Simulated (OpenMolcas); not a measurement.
**C2H5FOSi (SMILES FC1CO[SiH2]1): a chain of runs**

Wanted: the energy (HF/ANO-RCC-MB), then a single-point energy (CASSCF(2,2)/ANO-RCC-VDZP), then an energy scan (CASPT2(2,2)/ANO-RCC-VDZP), then an energy scan (SC-NEVPT2(2,2)/ANO-RCC-VDZP), then the energy along one coordinate (MC-PDFT[tPBE](2,2)/ANO-RCC-VDZP) of C2H5FOSi. 

The results are computed with OpenMolcas 26.06.

## Step 1: The system as given

C2H5FOSi has 10 atoms, charge 0, and is taken as a singlet. SMILES: `FC1CO[SiH2]1`. Geometry: relaxed at PBE0-D4/def2-TZVP.

Bond lengths: F1–C2 1.381 Å, C2–C3 1.541 Å, C3–O4 1.445 Å, C2–Si5 1.901 Å, O4–Si5 1.669 Å, C2–H6 1.092 Å, C3–H7 1.094 Å, C3–H8 1.093 Å, Si5–H9 1.486 Å, Si5–H10 1.485 Å. Some angles: F1–C2–C3 113.3°, F1–C2–Si5 118.4°, C3–C2–Si5 82.8°, C2–C3–O4 101.7°, C3–O4–Si5 94.5°, C2–Si5–O4 80.7°, F1–C2–H6 108.1°, C3–C2–H6 113.6°, Si5–C2–H6 118.8°, C2–C3–H7 110.5°.

## Step 2: The energy at HF/ANO-RCC-MB (DKH2) (run 1)

File mol.xyz:

```xyz
10

F     -1.820400    -0.327800    -0.810900
C     -0.876100    -0.083100     0.166900
C      0.290700    -1.089800     0.153300
O      1.429900    -0.216400    -0.011900
Si     0.510300     1.162100    -0.206800
H     -1.390500    -0.023800     1.127800
H      0.197300    -1.773400    -0.695500
H      0.400800    -1.665100     1.076000
H      0.820800     2.228700     0.780400
H      0.520200     1.737300    -1.576300
```

File step1.inp:

```
* C2H5FOSi Hartree-Fock
>>> EXPORT MOLCAS_PRINT=2

&GATEWAY
 Coord
 mol.xyz
 Basis
 ANO-RCC-MB
 Group
 NoSym

&SEWARD

&SCF
 PrOrbitals
 0

&LOCALISATION
 Occupied
 Freeze
 Pipek-Mezey

&LOCALISATION
 FileOrb
 $Project.LocOrb
 Virtual
 Pipek-Mezey
```

Command:

```bash
$ export MOLCAS_MEM=1860
$ pymolcas step1.inp > step1.log
```

What it wrote, cut to the lines that bear on the results:

```text
--- Start Module: gateway ---
[...]
--- Stop Module: gateway /rc=_RC_ALL_IS_WELL_ ---
[...]
      Basis functions           34
[...]
       Convergence after  10 Iterations
[...]
::    Total SCF energy                               -542.3604246146
[...]
      Total spin, S                                     0.0000000000
[...]
      Total electronic charge=   48.000000
      Total            charge=   -0.000000
[...]
      Dipole Moment (debye):
      Origin of the operator (angstrom)=   -0.0425    0.1006   -0.1828
                   X= -3.5921E-01               Y=  1.0744E+00               Z=  1.1968E+00           Total=  1.6479E+00
      Quadrupole Moment (debye*angstrom):
[...]
--- Start Module: localisation ---
[...]
--- Stop Module: localisation /rc=_RC_ALL_IS_WELL_ ---
--- Start Module: localisation ---
[...]
--- Stop Module: localisation /rc=_RC_ALL_IS_WELL_ ---
[...]
```

Wall time 5.1 s (1 thread of Intel Xeon Platinum 8375C at 2.90GHz (Ice Lake), shared host); peak memory 0.39 GiB.

## Step 3: The energy at CASSCF(2,2)/ANO-RCC-VDZP (DKH2, RICD fitting) (run 2)

mol.xyz is that of step 2.

File step2.inp:

```
>>> EXPORT MOLCAS_PRINT=2
&gateway
coord=mol.xyz
basis=ANO-RCC-MB
group=NoSym
&seward
&rasscf
fileorb=$CurrDir/step1.LocOrb
alter=2
1 16 24
1 25 29
spin=1
nactel=2 0 0
inactive=23
ras2=2
orblisting=Nothing
>>> COPY $Project.RunFile RUNFIL1
>>> COPY $Project.RasOrb INPORB
&gateway
coord=mol.xyz
basis=ANO-RCC-VDZP
group=NoSym
ricd
&seward
>>> COPY $Project.RunFile RUNFIL2
&expbas
&rasscf
fileorb=$Project.ExpOrb
spin=1
nactel=2 0 0
inactive=23
ras2=2
orblisting=Nothing
orbappear=Compact
```

Command:

```bash
$ export MOLCAS_MEM=1860
$ pymolcas step2.inp > step2.log
```

What it wrote, cut to the lines that bear on the results:

```text
--- Start Module: gateway ---
[...]
      Basis functions           34
[...]
      Number of active orbitals                  2
[...]
      Spin quantum number                      0.0
[...]
      Active orbitals                            2
[...]
      Number of CSFs                             3
[...]
      Number of root(s) required                 1
[...]
      Convergence after 10 iterations
[...]
      printout of CI-coefficients larger than  0.05 for root  1
      energy=    -542.381812
      conf/sym  11     Coeff  Weight
             1  20   0.99327 0.98659
             3  02  -0.11582 0.01341
      Natural orbitals and occupation numbers for root  1
      sym 1:   1.973171   0.026829
      ************************************************************************************************************************
      *                                                    Final results                                                     *
[...]
::    RASSCF root number  1 Total energy:   -542.38181210
[...]
      Basis functions           99
[...]
      Convergence after 15 iterations
[...]
::    RASSCF root number  1 Total energy:   -542.76836653
[...]
      Total electronic charge=   48.000000
      Total            charge=   -0.000000
[...]
```

It took 15 s on 1 thread of Intel Xeon Platinum 8375C at 2.90GHz (Ice Lake), shared host; peak memory 0.39 GiB.

## Step 4: An energy scan at CASPT2(2,2)/ANO-RCC-VDZP (DKH2, RICD fitting, ipea shift 0.25 Eh, pt2 variant SS) (run 3)

File step3.inp:

```
>>> COPY $CurrDir/step2.RasOrb $Project.RasOrb
>>> ForEach K in (1, 2, 3, 4, 5, 6, 7, 8, 9)
&GATEWAY
Coord=$CurrDir/point$K.xyz
Basis=ANO-RCC-VDZP
Group=NoSym
RICD
&SEWARD
&RASSCF
FileOrb=$Project.RasOrb
Spin=1
Nactel=2 0 0
Inactive=23
Ras2=2
OrbListing=Nothing
OrbAppear=Compact
&CASPT2
Imaginary=0.2
Frozen=9
>>> EndDo
```

Command:

```bash
$ export MOLCAS_MEM=1860
$ pymolcas step3.inp > step3.log
```

What it wrote:

```text
--- Start Module: gateway ---

                                              &GATEWAY

                       available to each process: 1.9 GB of memory, 1 thread

++    Symmetry information:
      ---------------------

                    Character Table for C1

                             E
                    a        1  x, y, xy, Rz, z, xz, Ry, yz, Rx, I
--

++    Basis set information:
      ----------------------

      Basis set label: F.ANO-RCC...3S2P1D.

      Electronic valence basis set:
      ------------------
      Associated Effective Charge   9.000000 au
      Associated Actual Charge      9.000000 au
      Nuclear Model: Point charge

      Shell  nPrim  nBasis  Cartesian Spherical Contaminant
         s      14       3        X
         p       9       2        X
         d       4       1                 X

      Basis set label: C.ANO-RCC...3S2P1D.

      Electronic valence basis set:
      ------------------
      Associated Effective Charge   6.000000 au
      Associated Actual Charge      6.000000 au
      Nuclear Model: Point charge

      Shell  nPrim  nBasis  Cartesian Spherical Contaminant
         s      14       3        X
         p       9       2        X
         d       4       1                 X

      Basis set label: O.ANO-RCC...3S2P1D.

      Electronic valence basis set:
      ------------------
      Associated Effective Charge   8.000000 au
      Associated Actual Charge      8.000000 au
      Nuclear Model: Point charge

      Shell  nPrim  nBasis  Cartesian Spherical Contaminant
         s      14       3        X
         p       9       2        X
         d       4       1                 X

      Basis set label: SI.ANO-RCC...4S3P1D.

      Electronic valence basis set:
      ------------------
      Associated Effective Charge  14.000000 au
      Associated Actual Charge     14.000000 au
      Nuclear Model: Point charge

      Shell  nPrim  nBasis  Cartesian Spherical Contaminant
         s      17       4        X
         p      12       3        X
         d       5       1                 X

      Basis set label: H.ANO-RCC...2S1P.

      Electronic valence basis set:
      ------------------
      Associated Effective Charge   1.000000 au
      Associated Actual Charge      1.000000 au
      Nuclear Model: Point charge

      Shell  nPrim  nBasis  Cartesian Spherical Contaminant
         s       8       2        X
         p       4       1        X
--

++    Molecular structure info:
      -------------------------

                    ************************************************
                    **** Cartesian Coordinates / bohr, angstrom ****
                    ************************************************

     Center  Label                x              y              z                     x              y              z
        1      F1              -3.261524      -0.573188      -1.347513             -1.725924      -0.303318      -0.713073
        2      C2              -1.655589      -0.157036       0.315395             -0.876100      -0.083100       0.166900
        3      C3               0.549343      -2.059424       0.289695              0.290700      -1.089800       0.153300
[... 6 lines of this table left out ...]
       10      H10              0.983036       3.283021      -2.978775              0.520200       1.737300      -1.576300

                    ***************************************
                    *    InterNuclear Distances / bohr    *
                    ***************************************

               1 F1            2 C2            3 C3            4 O4            5 SI5           6 H6
    1 F1       0.000000
    2 C2       2.348930        0.000000
    3 C3       4.405911        2.912295        0.000000
    4 O4       6.111277        4.378041        2.730569        0.000000
[... 5 lines of this table left out ...]
   10 H10      5.962185        5.444988        6.277954        5.032439        2.807044        7.086953

               7 H7            8 H8            9 H9           10 H10
    7 H7       0.000000
    8 H8       3.375875        0.000000
    9 H9       8.146416        7.421948        0.000000
   10 H10      6.867039        8.155493        4.584629        0.000000

                    *******************************************
                    *    InterNuclear Distances / angstrom    *
                    *******************************************

               1 F1            2 C2            3 C3            4 O4            5 SI5           6 H6
    1 F1       0.000000
    2 C2       1.243000        0.000000
    3 C3       2.331508        1.541120        0.000000
    4 O4       3.233949        2.316759        1.444955        0.000000
[... 5 lines of this table left out ...]
   10 H10      3.155052        2.881364        3.322150        2.663052        1.485424        3.750254

               7 H7            8 H8            9 H9           10 H10
    7 H7       0.000000
    8 H8       1.786436        0.000000
    9 H9       4.310898        3.927526        0.000000
   10 H10      3.633881        4.315701        2.426081        0.000000

[... 170 lines left out ...]
      Convergence after 11 iterations
[... 12 lines left out ...]
      conf/sym  11     Coeff  Weight
[... 14 lines left out ...]
      RASSCF energy for state  1                   -542.74850571
[... 42 lines left out ...]
      Dipole Moment (debye):
[... 111 lines left out ...]
      Imaginary shift                            0.20
[... 51 lines left out ...]
      Total energy:            -543.4753126637
[... 323 lines left out ...]
                                         RASSCF iterations: Energy and convergence statistics
[... 21 lines left out ...]
      energy=    -542.768362
[... 11 lines left out ...]
++    Final optimization conditions:
[... 17 lines left out ...]
      Von Neumann Entropy (Root   1) =  0.09366
[... 98 lines left out ...]
 ###    WARNING: User changed nr of frozen orbitals.                         ###
[... 89 lines left out ...]
      Reference energy:        -542.7683624819
[... 258 lines left out ...]
      Nuclear repulsion energy =  236.14194902
[... 89 lines left out ...]
      printout of CI-coefficients larger than  0.05 for root  1
[... 9 lines left out ...]
      *                                                    Final results                                                     *
[... 19 lines left out ...]
::    RASSCF root number  1 Total energy:   -542.76177798
[... 87 lines left out ...]
      Spin density orbitals for root   1 are written to the SPDORB.1 file
[... 98 lines left out ...]
  FINAL CASPT2 RESULT:
[... 25 lines left out ...]
::    CASPT2 Root  1     Total energy:   -543.48789266
[... 316 lines left out ...]
      Note: transformation to natural orbitals
[... 8 lines left out ...]
      Natural orbitals and occupation numbers for root  1
[... 20 lines left out ...]
      Final state energy(ies):
[... 90 lines left out ...]
      Natural orbitals for root   1 are written to the RASORB.1 file
[... 72 lines left out ...]
 Compute H0 matrices for state    1
[... 34 lines left out ...]
      Reference weight:           0.81494
[... 326 lines left out ...]
      Convergence after 18 iterations
[... 12 lines left out ...]
      conf/sym  11     Coeff  Weight
[... 14 lines left out ...]
      RASSCF energy for state  1                   -542.69258998
[... 42 lines left out ...]
      Dipole Moment (debye):
[... 112 lines left out ...]
      Imaginary shift                            0.20
[... 50 lines left out ...]
      Total energy:            -543.4138566591
[... 318 lines left out ...]
                                         RASSCF iterations: Energy and convergence statistics
[... 21 lines left out ...]
      energy=    -542.654904
[... 11 lines left out ...]
++    Final optimization conditions:
[... 17 lines left out ...]
      Von Neumann Entropy (Root   1) =  0.65128
[... 96 lines left out ...]
 ###    WARNING: User changed nr of frozen orbitals.                         ###
[... 87 lines left out ...]
      Reference energy:        -542.6549036998
[... 254 lines left out ...]
      Nuclear repulsion energy =  213.45222944
[... 89 lines left out ...]
      printout of CI-coefficients larger than  0.05 for root  1
[... 9 lines left out ...]
      *                                                    Final results                                                     *
[... 19 lines left out ...]
::    RASSCF root number  1 Total energy:   -542.63436281
[... 85 lines left out ...]
      Spin density orbitals for root   1 are written to the SPDORB.1 file
[... 97 lines left out ...]
  FINAL CASPT2 RESULT:
[... 31 lines left out ...]
::    CASPT2 Root  1     Total energy:   -543.33513521
[... 316 lines left out ...]
      Note: transformation to natural orbitals
[... 8 lines left out ...]
      Natural orbitals and occupation numbers for root  1
[... 20 lines left out ...]
      Final state energy(ies):
[... 87 lines left out ...]
      Natural orbitals for root   1 are written to the RASORB.1 file
[... 72 lines left out ...]
 Compute H0 matrices for state    1
[... 32 lines left out ...]
      Reference weight:           0.81813
[... 331 lines left out ...]
      Convergence after  9 iterations
[... 12 lines left out ...]
      conf/sym  11     Coeff  Weight
[... 14 lines left out ...]
      RASSCF energy for state  1                   -542.62551822
[... 42 lines left out ...]
      Dipole Moment (debye):
[... 29 lines left out ...]
      Natural Bond Order analysis for root number:  1

++    Natural Bond Order analysis
      ---------------------------
      Based on LoProp computed density
      -------------------------------------------------------------------------------------
      Atom A       Atom B       Bond Order
      -------------------------------------------------------------------------------------
      NBO located      1.000 non-bonded electrons on atom F1
      NBO located      1.000 non-bonded electrons on atom F1
      NBO located      0.999 non-bonded electrons on atom C2
      NBO located      0.998 non-bonded electrons on atom C3
      NBO located      0.999 non-bonded electrons on atom O4
      NBO located      0.977 non-bonded electrons on atom O4
      NBO located      1.003 non-bonded electrons on atom SI5
      NBO located      1.000 non-bonded electrons on atom SI5
      NBO located      0.998 non-bonded electrons on atom SI5
      NBO located      0.999 non-bonded electrons on atom SI5
      NBO located      0.999 non-bonded electrons on atom SI5
      The remaining   15.937 electrons are to be considered as diffuse
--

--

      Average orbitals are written to the RASORB file
      Natural orbitals for root   1 are written to the RASORB.1 file
      Spin density orbitals for root   1 are written to the SPDORB.1 file

--- Stop Module: rasscf /rc=_RC_ALL_IS_WELL_ ---
--- Module rasscf spent 3 seconds ---

--- Start Module: caspt2 ---

                                              &CASPT2

                       available to each process: 1.9 GB of memory, 1 thread

 ###############################################################################
 ###    WARNING: User changed nr of frozen orbitals.                         ###
 ###############################################################################

++    Wave function specifications:
      -----------------------------

      Number of closed shell electrons          28
      Number of electrons in active shells       2
      Max number of holes in RAS1 space          0
      Max number of electrons in RAS3 space      0
      Number of inactive orbitals               14
      Number of active orbitals                  2
      Number of secondary orbitals              74
      Spin quantum number                      0.0
      State symmetry                             1
      Number of CSFs                             3
      Number of CASSCF root(s) available         1
      CASPT2 state passed to geometry opt.       1
      A file JOBMIX will be created
      This is a CASSCF or RASSCF reference function
--

++    Orbital specifications:
      -----------------------

      Symmetry species                           1
                                                 a
      Frozen orbitals                            9
      Inactive orbitals                         14
      Active orbitals                            2
      Secondary orbitals                        74
      Deleted orbitals                           0
      Number of basis functions                 99
--

++    CASPT2 specifications:
      ----------------------

      Type of calculation                        SS-CASPT2
      Fock operator                              state-specific
      IPEA shift                                 0.25
      Real shift                                 0.00
      Imaginary shift                            0.20
      The input orbitals will be transformed to quasi-canonical
--

--------------------------------------------------------------------------------
 Estimated memory requirements:
  POLY3 :                   250070
  RHS:                      865150
  SIGMA :                   832750
  PRPCTL:                        0
 Available workspace:    232483428

++ CASPT2 computation for group   1

********************************************************************************
 Multi-State initialization phase begins for group   1
--------------------------------------------------------------------------------
********************************************************************************
 Compute H0 matrices for state    1
--------------------------------------------------------------------------------
--------------------------------------------------------------------------------
 H0 matrices have been computed.

********************************************************************************
  CASPT2 EQUATION SOLUTION
--------------------------------------------------------------------------------

  Total nr of CASPT2 parameters:
   Before reduction:      739926
   After  reduction:      726702

 Variance of |WF0>:       2.5820620193

 The contributions to the second order correlation energy in atomic units.
-----------------------------------------------------------------------------------------------------------------------------
  IT.      VJTU        VJTI        ATVX        AIVX        VJAI        BVAT        BJAT        BJAI        TOTAL       RNORM
-----------------------------------------------------------------------------------------------------------------------------
   1    -0.000000   -0.000010   -0.000000   -0.014643   -0.023388   -0.000011   -0.072651   -0.577313   -0.688015    0.001741
   2    -0.000000   -0.000010   -0.000000   -0.014704   -0.023397   -0.000011   -0.072734   -0.577329   -0.688185    0.000194
   3    -0.000000   -0.000010   -0.000000   -0.014706   -0.023397   -0.000011   -0.072736   -0.577328   -0.688188    0.000030
   4    -0.000000   -0.000010   -0.000000   -0.014706   -0.023396   -0.000011   -0.072734   -0.577328   -0.688186    0.000003
-----------------------------------------------------------------------------------------------------------------------------

  FINAL CASPT2 RESULT:

      Reference energy:        -542.6255182206
      E2 (Non-variational):      -0.6881854802
      Shift correction:          -0.0033814918
      E2 (Variational):          -0.6915669721
      Total energy:            -543.3170851927
      Residual norm:              0.0000006446
      Reference weight:           0.81890

      Contributions to the CASPT2 correlation energy
      Active & Virtual Only:         -0.0000115571
      One Inactive Excited:          -0.0874401487
      Two Inactive Excited:          -0.6007337744

++ Denominators, etc.
--------------------------------------------------------------------------------------------------------------
 Report on small energy denominators, large coefficients, and large energy contributions.
CASE  SYMM ACTIVE-MIX  NON-ACTIVE INDICES          DENOMINATOR     RHS VALUE       COEFFICIENT     CONTRIBUTION
VJTU     1  Mu1.0001  In1.020                       0.24308231     -0.00000015      0.00004852     -0.00000000
VJTU     1  Mu1.0001  In1.021                       0.22297682     -0.00000225     -0.00039320      0.00000000
VJTU     1  Mu1.0001  In1.022                       0.17424890     -0.00000187     -0.00031801      0.00000000
[... 6 lines of this table left out ...]
BJAIM    1  Se1.091 In1.014 Se1.091 In1.015         6.96572688     -0.25407328      0.03644473     -0.00925963
--

   (Skipping property calculation,
    use PROP keyword to activate)
--

  Total CASPT2 energies:
::    CASPT2 Root  1     Total energy:   -543.31708519

  A NEW JOBIPH FILE NAMED 'JOBMIX' IS PREPARED.
********************************************************************************
--- Stop Module: caspt2 /rc=_RC_ALL_IS_WELL_ ---
--- Module caspt2 spent 1 second ---

>>> END FOREACH

.##################.
.# Happy landing! #.
.##################.

    Timing: Wall=105.42 User=97.12 System=7.77
```

It took 1.8 min on 1 thread of Intel Xeon Platinum 8375C at 2.90GHz (Ice Lake), shared host; peak memory 0.086 GiB.

The scan, from its lowest point:

| C2–F1 (Å) | energy (kJ/mol) |
| --- | --- |
| 1.243 | 51.7 |
| 1.381 | 0.0 |
| 1.519 | 18.7 |
| 1.726 | 95.4 |
| 2.003 | 213.1 |
| 2.348 | 334.9 |
| 2.762 | 419.7 |
| 3.315 | 456.6 |
| 4.144 | 467.1 |

[end of part 1 of 3]
